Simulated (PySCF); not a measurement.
**IBr⁻: changing the method**

What do other methods print for IBr⁻?

Computed with PySCF 2.14.0. Level: each script names its method and basis.

3 further runs of the same task are left out: 2 for a known fault of the program, 1 that didn't finish.

## Step 1: Where the work starts

IBr⁻: 2 atoms, charge -1, spin multiplicity 2.

Bond lengths: I1–Br2 2.525 Å.

## Step 2: The run that the others are compared with

input.py reads:

```python
from pyscf import gto, scf, tdscf

mol = gto.M(
    atom='I 0 0 0; Br 0 0 2.525',
    basis='sbkjc',
    ecp={'I': 'sbkjc', 'Br': 'sbkjc'},
    charge=-1,
    spin=1,
    verbose=4,
)
mf = scf.UHF(mol)
mf.kernel()
td = tdscf.TDHF(mf)
td.nstates = 8
td.kernel()
td.analyze(verbose=3)
mf.dip_moment()
print('orbital energies (hartree):', [e[max(0, n-3):n+3].round(4) for e, n in zip(mf.mo_energy, mol.nelec)])
```

Run with:

```sh
OMP_NUM_THREADS=1 python input.py
```

Log:

```text
PySCF version 2.14.0

[INPUT] verbose = 4
[INPUT] num. atoms = 2
[INPUT] num. electrons = 15
[INPUT] charge = -1
[INPUT] spin (= nelec alpha-beta = 2S) = 1
[INPUT] symmetry False subgroup None
[INPUT] Mole.unit = angstrom
[INPUT] Symbol           X                Y                Z      unit          X                Y                Z       unit  Magmom
[INPUT]  1 I      0.000000000000   0.000000000000   0.000000000000 AA    0.000000000000   0.000000000000   0.000000000000 Bohr   0.0
[INPUT]  2 Br     0.000000000000   0.000000000000   2.525000000000 AA    0.000000000000   0.000000000000   4.771558464527 Bohr   0.0

nuclear repulsion = 10.2691815188436
number of shells = 8
number of NR pGTOs = 40
number of NR cGTOs = 16
basis = sbkjc
ecp = {'I': 'sbkjc', 'Br': 'sbkjc'}

******** <class 'pyscf.scf.uhf.UHF'> ********
method = UHF
initial guess = minao
damping factor = 0
level_shift factor = 0
DIIS = <class 'pyscf.scf.diis.CDIIS'>
diis_start_cycle = 1
diis_space = 8
diis_damp = 0
SCF conv_tol = 1e-09
SCF conv_tol_grad = None
SCF max_cycles = 50
direct_scf = True
direct_scf_tol = 1e-13
number electrons alpha = 8  beta = 7
Set gradient conv threshold to 3.16228e-05
init E= -23.7305410114705
[... the frontier-level lines of each cycle are left out ...]

cycle= 1 E= -24.3882231005224  delta_E= -0.658  |g|= 0.0931  |ddm|= 2.33
cycle= 2 E= -24.3967074966484  delta_E= -0.00848  |g|= 0.0149  |ddm|= 0.243
cycle= 3 E= -24.3970266644672  delta_E= -0.000319  |g|= 0.00443  |ddm|= 0.0894
cycle= 4 E= -24.3970659831789  delta_E= -3.93e-05  |g|= 0.00168  |ddm|= 0.0258
cycle= 5 E= -24.3970734654047  delta_E= -7.48e-06  |g|= 0.000428  |ddm|= 0.0134
cycle= 6 E= -24.3970738894087  delta_E= -4.24e-07  |g|= 8.91e-05  |ddm|= 0.00274
cycle= 7 E= -24.3970739105727  delta_E= -2.12e-08  |g|= 3.01e-05  |ddm|= 0.000424
cycle= 8 E= -24.3970739136412  delta_E= -3.07e-09  |g|= 8.42e-06  |ddm|= 0.000188
cycle= 9 E= -24.397073913926  delta_E= -2.85e-10  |g|= 2.9e-06  |ddm|= 4.6e-05
Extra cycle  E= -24.3970739139461  delta_E= -2.01e-11  |g|= 1.71e-06  |ddm|= 7.69e-06
converged SCF energy = -24.3970739139461  <S^2> = 0.7521666  2S+1 = 2.0021654

******** <class 'pyscf.tdscf.uhf.TDHF'> for <class 'pyscf.scf.uhf.UHF'> ********
nstates = 8
deg_eia_thresh = 1.000e-03
wfnsym = None
conv_tol = 1e-05
eigh lindep = 1e-12
eigh level_shift = 0
eigh max_cycle = 100

Excitation energies (eV)
[ 2.83828018  2.83828018  4.98371556  4.98371556  5.62874577  9.40839827
 10.41691811 10.41691811]

** Excitation energies and oscillator strengths **
Excited State   1:      2.83828 eV    436.83 nm  f=0.0000
Excited State   2:      2.83828 eV    436.83 nm  f=0.0000
Excited State   3:      4.98372 eV    248.78 nm  f=0.0012
Excited State   4:      4.98372 eV    248.78 nm  f=0.0012
Excited State   5:      5.62875 eV    220.27 nm  f=1.0662
Excited State   6:      9.40840 eV    131.78 nm  f=0.1497
Excited State   7:     10.41692 eV    119.02 nm  f=0.0063
Excited State   8:     10.41692 eV    119.02 nm  f=0.0063

WARN: System has nonzero charge -1; the dipole moment is origin-dependent.
Location of origin: [0. 0. 0.]

Dipole moment(X, Y, Z, Debye):  0.00000, -0.00000, -6.04875
orbital energies (hartree): [array([-0.1612, -0.1612, -0.0826,  0.4902,  0.5229,  0.5229]), array([-0.2205, -0.1438, -0.1438,  0.2132,  0.5288,  0.5288])]
```

Wall time 1.1 s (1 thread of Arm Neoverse V1, shared host); peak memory 0.12 GiB.

Base result: E(SCF) = -24.397074 Eh, 9 cycles, ⟨S²⟩ = 0.752, excitations 2.84, 2.84, 4.98, 4.98, 5.63 eV.

The bond length is a typed value, not an optimised one. The dipole of an ion depends on the origin.

The absorption lines that the run found.

excitation energy (eV) (relative intensity): 5.63 (100), 9.41 (14), 10.42 (1)

## Step 3: Gradient

Edit 1 changes step after the SCF: tddft → gradient.

Edit input.py of step 2 so:

```diff
@@ -1,2 +1,2 @@
-from pyscf import gto, scf, tdscf
+from pyscf import gto, scf
 
@@ -12,6 +12,3 @@
 mf.kernel()
-td = tdscf.TDHF(mf)
-td.nstates = 8
-td.kernel()
-td.analyze(verbose=3)
+mf.nuc_grad_method().kernel()
 mf.dip_moment()
```

Run with:

```sh
OMP_NUM_THREADS=1 python input.py
```

Log:

```text
PySCF version 2.14.0

[INPUT] verbose = 4
[INPUT] num. atoms = 2
[INPUT] num. electrons = 15
[INPUT] charge = -1
[INPUT] spin (= nelec alpha-beta = 2S) = 1
[INPUT] symmetry False subgroup None
[INPUT] Mole.unit = angstrom
[INPUT] Symbol           X                Y                Z      unit          X                Y                Z       unit  Magmom
[INPUT]  1 I      0.000000000000   0.000000000000   0.000000000000 AA    0.000000000000   0.000000000000   0.000000000000 Bohr   0.0
[INPUT]  2 Br     0.000000000000   0.000000000000   2.525000000000 AA    0.000000000000   0.000000000000   4.771558464527 Bohr   0.0

nuclear repulsion = 10.2691815188436
number of shells = 8
number of NR pGTOs = 40
number of NR cGTOs = 16
basis = sbkjc
ecp = {'I': 'sbkjc', 'Br': 'sbkjc'}

******** <class 'pyscf.scf.uhf.UHF'> ********
method = UHF
initial guess = minao
damping factor = 0
level_shift factor = 0
DIIS = <class 'pyscf.scf.diis.CDIIS'>
diis_start_cycle = 1
diis_space = 8
diis_damp = 0
SCF conv_tol = 1e-09
SCF conv_tol_grad = None
SCF max_cycles = 50
direct_scf = True
direct_scf_tol = 1e-13
number electrons alpha = 8  beta = 7
Set gradient conv threshold to 3.16228e-05
init E= -23.7305410114705
[... the frontier-level lines of each cycle are left out ...]

cycle= 1 E= -24.3882231005224  delta_E= -0.658  |g|= 0.0931  |ddm|= 2.33
cycle= 2 E= -24.3967074966484  delta_E= -0.00848  |g|= 0.0149  |ddm|= 0.243
cycle= 3 E= -24.3970266644672  delta_E= -0.000319  |g|= 0.00443  |ddm|= 0.0894
cycle= 4 E= -24.3970659831789  delta_E= -3.93e-05  |g|= 0.00168  |ddm|= 0.0258
cycle= 5 E= -24.3970734654047  delta_E= -7.48e-06  |g|= 0.000428  |ddm|= 0.0134
cycle= 6 E= -24.3970738894087  delta_E= -4.24e-07  |g|= 8.91e-05  |ddm|= 0.00274
cycle= 7 E= -24.3970739105727  delta_E= -2.12e-08  |g|= 3.01e-05  |ddm|= 0.000424
cycle= 8 E= -24.3970739136412  delta_E= -3.07e-09  |g|= 8.42e-06  |ddm|= 0.000188
cycle= 9 E= -24.397073913926  delta_E= -2.85e-10  |g|= 2.9e-06  |ddm|= 4.6e-05
Extra cycle  E= -24.3970739139461  delta_E= -2.01e-11  |g|= 1.71e-06  |ddm|= 7.69e-06
converged SCF energy = -24.3970739139461  <S^2> = 0.7521666  2S+1 = 2.0021654

******** <class 'pyscf.grad.uhf.Gradients'> for <class 'pyscf.scf.uhf.UHF'> ********
unit = Eh/Bohr
--------------- UHF gradients ---------------
         x                y                z
0 I    -0.0000000000     0.0000000000     0.1154703581
1 Br     0.0000000000    -0.0000000000    -0.1154703581
----------------------------------------------

WARN: System has nonzero charge -1; the dipole moment is origin-dependent.
Location of origin: [0. 0. 0.]

Dipole moment(X, Y, Z, Debye):  0.00000, -0.00000, -6.04875
orbital energies (hartree): [array([-0.1612, -0.1612, -0.0826,  0.4902,  0.5229,  0.5229]), array([-0.2205, -0.1438, -0.1438,  0.2132,  0.5288,  0.5288])]
```

It took 1.2 s on 1 thread of Arm Neoverse V1, shared host; peak memory 0.13 GiB.

Outcome: E(SCF) = -24.397074 Eh (no change), 9 cycles, ⟨S²⟩ = 0.752, gradient on the second atom -0.1155 Eh/bohr.

(Part 1 of 3 ends here.)
